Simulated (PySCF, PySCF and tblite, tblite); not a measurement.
**N‐methylpyrrolidin‐2‐one (C₅H₉NO): conformers and averaged spectra**

Aim: find the conformers of N‐methylpyrrolidin‐2‐one (C₅H₉NO) (`CN1CCCC1=O`), weigh them, and average their properties.

Programs: PySCF 2.14.0 with density-fitted response routines of our own, and tblite 0.8.0. All values are computed, except where a source is named. Atoms count from 0 throughout.

### 1 The molecule as given

16 atoms, charge 0, multiplicity 1; geometry from: MMFF94s geometry.

Bonds of the start (Å): C0–H7 1.08, C0–H8 1.09, C0–H9 1.09, C0–N1 1.45, C2–C3 1.53, C2–H10 1.09, C2–H11 1.09, C3–C4 1.51, C3–H12 1.11, C3–H13 1.10, C4–C5 1.51, C4–H14 1.10, C4–H15 1.09, C5–O6 1.22, N1–C2 1.45, N1–C5 1.38.

### 2 GFN2-xTB relaxation, conformer 1

What the job is given:

```
{"job": {"xc": "GFN2-xTB", "basis": "xTB", "kind": "relax"}, "charge": 0, "multiplicity": 1}
C      2.109000     0.415500    -0.168600
N      0.672700     0.192200    -0.107100
C      0.121800    -0.930700     0.619200
C     -1.326800    -0.943900     0.128800
C     -1.635500     0.508000    -0.161300
C     -0.292500     1.067600    -0.561700
O     -0.100800     2.131500    -1.135800
H      2.584200    -0.447200    -0.621200
H      2.323100     1.306500    -0.760400
H      2.479900     0.556600     0.851100
H      0.641300    -1.853500     0.372800
H      0.179000    -0.727100     1.691100
H     -2.015900    -1.387000     0.879500
H     -1.395700    -1.540600    -0.788500
H     -1.994400     1.047300     0.722300
H     -2.357100     0.613900    -0.971600
```

On the command line:

```bash
> OMP_NUM_THREADS=1 python ens_run.py task.json out
```

The driver reads the study from task.json and runs its stages one after another.

What it wrote:

```text
step      E/eV     max force
  0    -607.09861    1.225
  1    -607.14587    1.126
  2    -607.15608    0.681
  3    -607.16313    0.249
  4    -607.16841    0.180
  5    -607.17198    0.211
  6    -607.17459    0.157
  7    -607.17692    0.106
  8    -607.17832    0.092
  9    -607.17900    0.055
 10    -607.17949    0.053
 11    -607.18007    0.066
 12    -607.18068    0.063
 13    -607.18122    0.053
 14    -607.18168    0.052
 15    -607.18214    0.064
 16    -607.18260    0.062
 17    -607.18296    0.041
 18    -607.18323    0.033
 19    -607.18323    0.033
 20    -607.18335    0.029
 21    -607.18362    0.047
 22    -607.18367    0.044
 23    -607.18375    0.033
 24    -607.18390    0.020
 25    -607.18394    0.020
 26    -607.18406    0.023
 27    -607.18411    0.022
 28    -607.18419    0.022
 29    -607.18430    0.024
 30    -607.18446    0.029
 31    -607.18460    0.031
 32    -607.18470    0.032
 33    -607.18479    0.029
 34    -607.18492    0.030
 35    -607.18510    0.038
 36    -607.18529    0.034
 37    -607.18542    0.028
 38    -607.18551    0.022
 39    -607.18559    0.021
 40    -607.18566    0.019
 41    -607.18571    0.016
 42    -607.18574    0.015
 43    -607.18578    0.016
 44    -607.18583    0.020
 45    -607.18587    0.014
 46    -607.18590    0.012
 47    -607.18591    0.012
 48    -607.18593    0.013
 49    -607.18595    0.012
 50    -607.18597    0.013
 51    -607.18599    0.014
 52    -607.18601    0.010
 53    -607.18603    0.010
 54    -607.18605    0.009
 55    -607.18606    0.008
 56    -607.18607    0.008
 57    -607.18607    0.008
 58    -607.18608    0.004
 59    -607.18608    0.004
```

Relaxing gained 0.087 eV and moved the atoms by 0.07 Å on average (rms).

### 3 Shieldings, conformer 1: B3LYP/pcSseg-1 in acetonitrile

What the job is given:

```
{"job": {"xc": "B3LYP", "basis": "pcSseg-1", "solvent": "acetonitrile", "kind": "nmr", "pop": true}, "charge": 0, "multiplicity": 1}
C      2.081677     0.433408    -0.151733
N      0.667340     0.197855    -0.092175
C      0.120544    -0.944192     0.599337
C     -1.350033    -0.955642     0.166934
C     -1.628585     0.500822    -0.201112
C     -0.258876     1.067762    -0.548766
O     -0.023164     2.109338    -1.118515
H      2.586416    -0.392303    -0.659261
H      2.238534     1.354788    -0.710475
H      2.501421     0.542253     0.852407
H      0.651932    -1.855720     0.310784
H      0.222195    -0.817335     1.686237
H     -2.004419    -1.325901     0.953416
H     -1.472816    -1.591197    -0.710428
H     -2.020639     1.067827     0.645531
H     -2.319125     0.617181    -1.033592
```

What it wrote:

```text
coarse grid: 13160 points
cycle   1  E = -325.7207709651  dE =  1.069e+00  |g| = 8.636e-01  |ddm| = 3.531e+00
cycle   2  E = -325.3189091406  dE =  4.019e-01  |g| = 1.680e+00  |ddm| = 2.178e+00
cycle   3  E = -325.8506634666  dE = -5.318e-01  |g| = 2.135e-01  |ddm| = 1.653e+00
cycle   4  E = -325.8600168535  dE = -9.353e-03  |g| = 7.605e-02  |ddm| = 2.184e-01
cycle   5  E = -325.8611351452  dE = -1.118e-03  |g| = 2.460e-02  |ddm| = 6.012e-02
cycle   6  E = -325.8612600121  dE = -1.249e-04  |g| = 5.410e-03  |ddm| = 1.933e-02
cycle   7  E = -325.8612656114  dE = -5.599e-06  |g| = 1.259e-03  |ddm| = 4.239e-03
final grid: 126592 points
cycle   8  E = -325.9271598844  dE = -3.608e-05  |g| = 7.183e-03  |ddm| = 2.342e-02
cycle   9  E = -325.9271432643  dE =  1.662e-05  |g| = 1.150e-02  |ddm| = 1.418e-02
cycle  10  E = -325.9271711965  dE = -2.793e-05  |g| = 2.266e-03  |ddm| = 9.566e-03
cycle  11  E = -325.9271721472  dE = -9.507e-07  |g| = 1.590e-04  |ddm| = 1.603e-03
cycle  12  E = -325.9271721511  dE = -3.960e-09  |g| = 8.751e-05  |ddm| = 2.007e-04
cycle  13  E = -325.9271721528  dE = -1.668e-09  |g| = 2.084e-05  |ddm| = 8.307e-05
cycle  14  E = -325.9271721529  dE = -8.095e-11  |g| = 8.012e-06  |ddm| = 1.903e-05
converged SCF energy = -325.9271721529

GIAO shielding tensors (ppm)
atom      isotropic    diamagn.    paramagn.     s11        s22        s33       span
  0 C      151.934     243.553     -91.619    124.105    149.821    181.876     57.771
  1 N      123.212     334.227    -211.015      5.954    150.934    212.748    206.793
  2 C      128.826     245.737    -116.911     99.891    123.277    163.310     63.419
  3 C      159.652     248.340     -88.689    144.483    164.279    170.193     25.711
  4 C      146.801     252.951    -106.149    124.105    146.906    169.393     45.288
  5 C        2.838     247.572    -244.734    -72.088     14.446     66.157    138.246
  6 O       -7.124     403.315    -410.438   -264.129   -121.609    364.367    628.496
  7 H       29.230      28.888       0.342     24.284     27.297     36.108     11.824
  8 H       27.946      29.926      -1.980     23.584     27.762     32.492      8.907
  9 H       29.292      28.799       0.493     24.389     27.108     36.379     11.990
 10 H       28.336      30.611      -2.275     24.095     27.403     33.511      9.415
 11 H       28.204      30.786      -2.583     23.992     26.895     33.725      9.732
 12 H       29.795      29.322       0.474     25.927     27.216     36.243     10.315
 13 H       29.756      30.568      -0.812     25.042     27.951     36.275     11.233
 14 H       29.419      30.169      -0.750     25.749     27.881     34.626      8.877
 15 H       29.647      29.754      -0.107     25.682     28.128     35.132      9.450
```

It took 34 s on 1 thread of Arm Neoverse N1, shared host; peak memory 0.89 GiB.

This run: HOMO -6.69 eV, LUMO 0.73 eV; dipole 5.31 D.

### 4 Couplings, conformer 1: B3LYP/6-31G*+pcJ-1

The job, as its differences from that of step 3:

```diff
@@ -1,2 +1,2 @@
-{"job": {"xc": "B3LYP", "basis": "pcSseg-1", "solvent": "acetonitrile", "kind": "nmr", "pop": true}, "charge": 0, "multiplicity": 1}
+{"job": {"xc": "B3LYP", "basis": {"default": "6-31G*", "H": "pcJ-1"}, "nuclei": ["H", "F", "P", "Si", "B"], "kind": "j"}, "charge": 0, "multiplicity": 1}
 C      2.081677     0.433408    -0.151733
```

What it wrote:

```text
coarse grid: 13160 points
cycle   1  E = -325.8458181699  dE =  1.107e+00  |g| = 8.772e-01  |ddm| = 3.549e+00
cycle   2  E = -325.2356934730  dE =  6.101e-01  |g| = 1.923e+00  |ddm| = 2.935e+00
cycle   3  E = -325.9941094027  dE = -7.584e-01  |g| = 2.419e-01  |ddm| = 2.307e+00
cycle   4  E = -326.0067538664  dE = -1.264e-02  |g| = 9.351e-02  |ddm| = 3.134e-01
cycle   5  E = -326.0085982149  dE = -1.844e-03  |g| = 2.713e-02  |ddm| = 8.967e-02
cycle   6  E = -326.0087506932  dE = -1.525e-04  |g| = 7.001e-03  |ddm| = 2.549e-02
cycle   7  E = -326.0087608068  dE = -1.011e-05  |g| = 1.542e-03  |ddm| = 6.561e-03
cycle   8  E = -326.0087613082  dE = -5.014e-07  |g| = 5.052e-04  |ddm| = 1.731e-03
final grid: 126592 points
cycle   9  E = -325.9527501451  dE = -3.741e-05  |g| = 6.867e-03  |ddm| = 2.412e-02
cycle  10  E = -325.9527356869  dE =  1.446e-05  |g| = 1.056e-02  |ddm| = 1.550e-02
cycle  11  E = -325.9527607870  dE = -2.510e-05  |g| = 2.757e-03  |ddm| = 1.102e-02
cycle  12  E = -325.9527622881  dE = -1.501e-06  |g| = 1.837e-04  |ddm| = 2.409e-03
cycle  13  E = -325.9527622933  dE = -5.189e-09  |g| = 1.021e-04  |ddm| = 2.347e-04
cycle  14  E = -325.9527622955  dE = -2.185e-09  |g| = 2.421e-05  |ddm| = 8.957e-05
cycle  15  E = -325.9527622956  dE = -1.091e-10  |g| = 7.947e-06  |ddm| = 2.565e-05
converged SCF energy = -325.9527622956

Indirect spin-spin couplings (Hz)
  i      j    bonds     total        FC       PSO       DSO        SD
  7 H    8 H    2    -14.293   -13.766     1.900    -2.427         -
  7 H    9 H    2    -11.388   -10.911     1.996    -2.474         -
  7 H   10 H    4      0.160    -0.217    -0.870     1.247         -
  7 H   11 H    4     -0.197     0.107     0.686    -0.990         -
  7 H   14 H    5      0.264     0.714     1.029    -1.480         -
  7 H   15 H    5      1.133     1.508     0.807    -1.181         -
  8 H    9 H    2    -14.452   -13.937     1.883    -2.398         -
  8 H   10 H    4     -0.413     0.098     1.146    -1.656         -
  8 H   11 H    4     -0.921    -0.420     1.115    -1.616         -
  8 H   13 H    5     -0.409    -0.065     0.788    -1.131         -
  8 H   14 H    5     -0.272     0.090     0.750    -1.112         -
  8 H   15 H    5     -0.256     0.131     0.797    -1.183         -
  9 H   10 H    4      0.422     0.527     0.253    -0.359         -
  9 H   12 H    5     -0.300    -0.001     0.723    -1.022         -
  9 H   13 H    5     -0.323     0.062     0.928    -1.314         -
  9 H   14 H    5      1.382     1.621     0.490    -0.730         -
  9 H   15 H    5     -0.208     0.256     1.032    -1.496         -
 10 H   11 H    2     -9.634    -9.331     1.670    -1.974         -
 10 H   12 H    3      0.124     0.550     0.939    -1.365         -
 10 H   13 H    3     10.332    10.141    -0.219     0.409         -
 10 H   14 H    4     -0.607    -0.008     1.361    -1.960         -
 10 H   15 H    4     -0.597    -0.096     1.161    -1.662         -
 11 H   12 H    3      7.997     7.824    -0.118     0.290         -
 11 H   13 H    3     10.256    11.056     1.683    -2.483         -
 11 H   14 H    4      0.514     0.492    -0.097     0.119         -
 11 H   15 H    4     -0.429     0.159     1.357    -1.945         -
 12 H   13 H    2    -13.107   -12.744     1.898    -2.261         -
 12 H   14 H    3     10.400    10.272    -0.068     0.196         -
 12 H   15 H    3      0.304     0.754     0.985    -1.435         -
 13 H   14 H    3     11.980    12.789     1.723    -2.531         -
 13 H   15 H    3     10.659    10.503    -0.151     0.306         -
 14 H   15 H    2    -17.313   -17.086     1.858    -2.085         -
```

Wall time 40 s (1 thread of Arm Neoverse N1, shared host); peak memory 0.92 GiB.

In short: HOMO -6.41 eV, LUMO 1.02 eV; dipole 3.76 D.

### 5 Excited states, conformer 1: wB97X-D/def2-SVPD in acetonitrile

The job, as its differences from that of step 4:

```diff
@@ -1,2 +1,2 @@
-{"job": {"xc": "B3LYP", "basis": {"default": "6-31G*", "H": "pcJ-1"}, "nuclei": ["H", "F", "P", "Si", "B"], "kind": "j"}, "charge": 0, "multiplicity": 1}
+{"job": {"xc": "wB97X-D", "basis": "def2-SVPD", "nstates": 6, "ntriplets": 0, "solvent": "acetonitrile", "kind": "uv"}, "charge": 0, "multiplicity": 1}
 C      2.081677     0.433408    -0.151733
```

What it wrote:

```text
coarse grid: 13160 points
cycle   1  E = -325.4520022450  dE =  1.338e+00  |g| = 8.016e-01  |ddm| = 5.953e+00
cycle   2  E = -325.3317046973  dE =  1.203e-01  |g| = 1.177e+00  |ddm| = 2.263e+00
cycle   3  E = -325.5818339311  dE = -2.501e-01  |g| = 6.623e-02  |ddm| = 1.336e+00
cycle   4  E = -325.5825493321  dE = -7.154e-04  |g| = 4.344e-02  |ddm| = 1.570e-01
cycle   5  E = -325.5829335750  dE = -3.842e-04  |g| = 6.915e-03  |ddm| = 6.871e-02
cycle   6  E = -325.5829452257  dE = -1.165e-05  |g| = 2.861e-03  |ddm| = 2.160e-02
cycle   7  E = -325.5829475443  dE = -2.319e-06  |g| = 5.459e-04  |ddm| = 6.848e-03
final grid: 126592 points
cycle   8  E = -325.6357207832  dE = -1.180e-04  |g| = 5.062e-03  |ddm| = 1.663e-01
cycle   9  E = -325.6357236752  dE = -2.892e-06  |g| = 4.414e-03  |ddm| = 2.059e-02
cycle  10  E = -325.6357276736  dE = -3.998e-06  |g| = 5.978e-04  |ddm| = 6.379e-03
cycle  11  E = -325.6357277565  dE = -8.291e-08  |g| = 4.170e-04  |ddm| = 2.149e-03
cycle  12  E = -325.6357277940  dE = -3.753e-08  |g| = 7.713e-05  |ddm| = 7.227e-04
cycle  13  E = -325.6357277957  dE = -1.691e-09  |g| = 4.913e-05  |ddm| = 1.992e-04
cycle  14  E = -325.6357277964  dE = -7.086e-10  |g| = 7.425e-06  |ddm| = 1.190e-04
converged SCF energy = -325.6357277964

Static polarisability (au): isotropic 90.978, principal 74.183 93.933 104.818

Singlet excitations
state   eV       nm        f      main configurations
  1   6.1920    200.2   0.00193   H-1->L+1 0.90
  2   6.9731    177.8   0.07147   H->L 0.79, H->L+1 0.14
  3   7.0600    175.6   0.26570   H->L+1 0.75, H->L 0.14
  4   7.5508    164.2   0.05074   H-1->L 0.79, H-1->L+3 0.09
  5   8.0380    154.2   0.00317   H->L+2 0.77, H->L+3 0.12
  6   8.1959    151.3   0.01370   H->L+3 0.79, H->L+2 0.10
```

Wall time 59 s (1 thread of Arm Neoverse N1, shared host); peak memory 0.98 GiB.

This run: HOMO -8.87 eV, LUMO 2.38 eV; dipole 5.73 D; S1 6.19 eV.

### 6 The ensemble: properties at B3LYP/pcSseg-1 in acetonitrile

What the job is given:

```
{"job": {"study": "conf", "smiles": "CN1CCCC1=O", "search": {"seed": 5988, "n_embed": 60, "ff_keep": 14, "window": 3.0, "nmax": 4, "temps": [150, 200, 250, 298.15, 400], "t_ref": 298.15, "order": 0.002}, "level": {"nmr": {"xc": "B3LYP", "basis": "pcSseg-1", "solvent": "acetonitrile"}, "j": {"xc": "B3LYP", "basis": {"default": "6-31G*", "H": "pcJ-1"}, "nuclei": ["H", "F", "P", "Si", "B"]}, "uv": {"xc": "wB97X-D", "basis": "def2-SVPD", "nstates": 6, "ntriplets": 0, "solvent": "acetonitrile"}}, "kind": "conf"}, "charge": 0, "multiplicity": 1}
C      2.081677     0.433408    -0.151733
N      0.667340     0.197855    -0.092175
C      0.120544    -0.944192     0.599337
C     -1.350033    -0.955642     0.166934
C     -1.628585     0.500822    -0.201112
C     -0.258876     1.067762    -0.548766
O     -0.023164     2.109338    -1.118515
H      2.586416    -0.392303    -0.659261
H      2.238534     1.354788    -0.710475
H      2.501421     0.542253     0.852407
H      0.651932    -1.855720     0.310784
H      0.222195    -0.817335     1.686237
H     -2.004419    -1.325901     0.953416
H     -1.472816    -1.591197    -0.710428
H     -2.020639     1.067827     0.645531
H     -2.319125     0.617181    -1.033592
```

What it wrote:

```text
conformer  sym    E(xTB)   E(DFT)   G(298.15 K)  weight  dipole/D
    1     C1      0.000    0.000    0.000   1.0000    5.307

mean shielding (ppm) by class
class atoms           150 K      200 K      250 K   298.15 K      400 K
  0 C  0            151.934    151.934    151.934    151.934    151.934
  1 N  1            123.212    123.212    123.212    123.212    123.212
  2 C  2            128.826    128.826    128.826    128.826    128.826
  3 C  3            159.651    159.651    159.651    159.651    159.651
  4 C  4            146.801    146.801    146.801    146.801    146.801
  5 C  5              2.838      2.838      2.838      2.838      2.838
  6 O  6             -7.123     -7.123     -7.123     -7.123     -7.123
  7 H  7,8,9         28.823     28.823     28.823     28.823     28.823
  8 H  10,11          28.27      28.27      28.27      28.27      28.27
  9 H  12,13         29.776     29.776     29.776     29.776     29.776
 10 H  14,15         29.533     29.533     29.533     29.533     29.533
```

The search (ETKDG, MMFF94s, GFN2-xTB) embedded 60 structures, kept 1 distinct ones after the force field and 1 after xTB; 1 was carried on (window 3.0 kcal/mol at the search's own energies). Energies: B3LYP/pcSseg-1 in acetonitrile with D3(BJ).

Conformer by conformer (298 K):

| no. | group | mirror pair | ΔE xTB | ΔE DFT | ΔG | weight (%) | μ (D) | A, B, C (GHz) |
| --- | --- | --- | --- | --- | --- | --- | --- | --- |
| 1 | C1 | yes | 0.00 | 0.00 | 0.00 | 100.0 | 5.31 | 3.81, 3.03, 1.78 |

Energies in kcal/mol. ΔG holds xTB vibrations and rotation, symmetry numbers and mirror pairs.

Shifts against references run at the same level ($^{1}$H TMS 31.81, $^{13}$C TMS 182.8 ppm of shielding), by class of atoms, at 298 K:

| atoms | environment | average |
| --- | --- | --- |
| C5 | amide carbonyl carbon | 180.0 |
| C2 | sp3 CH2 bonded to N | 54.0 |
| C4 | sp3 CH2 α to a carbonyl | 36.0 |
| C0 | methyl carbon bonded to N | 30.9 |
| C3 | sp3 CH2 in a ring | 23.2 |
| H10, H11 | hydrogen on an sp3 CH2 bonded to N | 3.54 |
| H7, H8, H9 | hydrogen on a methyl carbon bonded to N | 2.98 |
| H14, H15 | hydrogen on an sp3 CH2 α to a carbonyl | 2.27 |
| H12, H13 | hydrogen on an sp3 CH2 in a ring | 2.03 |
| N1 | amide-type nitrogen | 123.2 (σ) |
| O6 | amide-type carbonyl oxygen | -7.1 (σ) |

Couplings (Hz, B3LYP/6-31G*+pcJ-1; one pair named for each class), from conformers that hold 100 % of the weight:

| pair | bonds | average |
| --- | --- | --- |
| H14–H15 | 2 | -17.3 |
| H7–H8 | 2 | -13.4 |
| H12–H13 | 2 | -13.1 |
| H10–H11 | 2 | -9.6 |
| H12–H14 | 3 | 10.5 |
| H10–H13 | 3 | 9.2 |
| H12–H15 | 3 | 6.1 |
| H10–H12 | 3 | 5.2 |
| H10–H14 | 4 | -0.5 |

Effective distances for nuclear Overhauser effects, ⟨r⁻⁶⟩^(−1/6) over all pairs of two classes (Å): H10···H12 2.56; H12···H14 2.57; H7···H10 3.02; H10···H14 3.61.

Lowest and brightest singlet by conformer (wB97X-D/def2-SVPD in acetonitrile): no. 1 6.19 and 7.06 eV.

### 7 Results

```
                                                 quantity                                                 value
                                               conformers  1; the first in weight is no. 1 (C1), 100 % at 298 K
                                  root-mean-square dipole                                                5.31 D
averaged $^{13}$C shifts (B3LYP/pcSseg-1 in acetonitrile)                     180.0, 54.0, 36.0, 30.9, 23.2 ppm
 averaged $^{1}$H shifts (B3LYP/pcSseg-1 in acetonitrile)                            3.54, 2.98, 2.27, 2.03 ppm
```

**Reading.** The search found one conformer in the window, so the averages are its own values. Where an open-chain amide-type bond turns slowly on the NMR time scale, such averages don't hold.
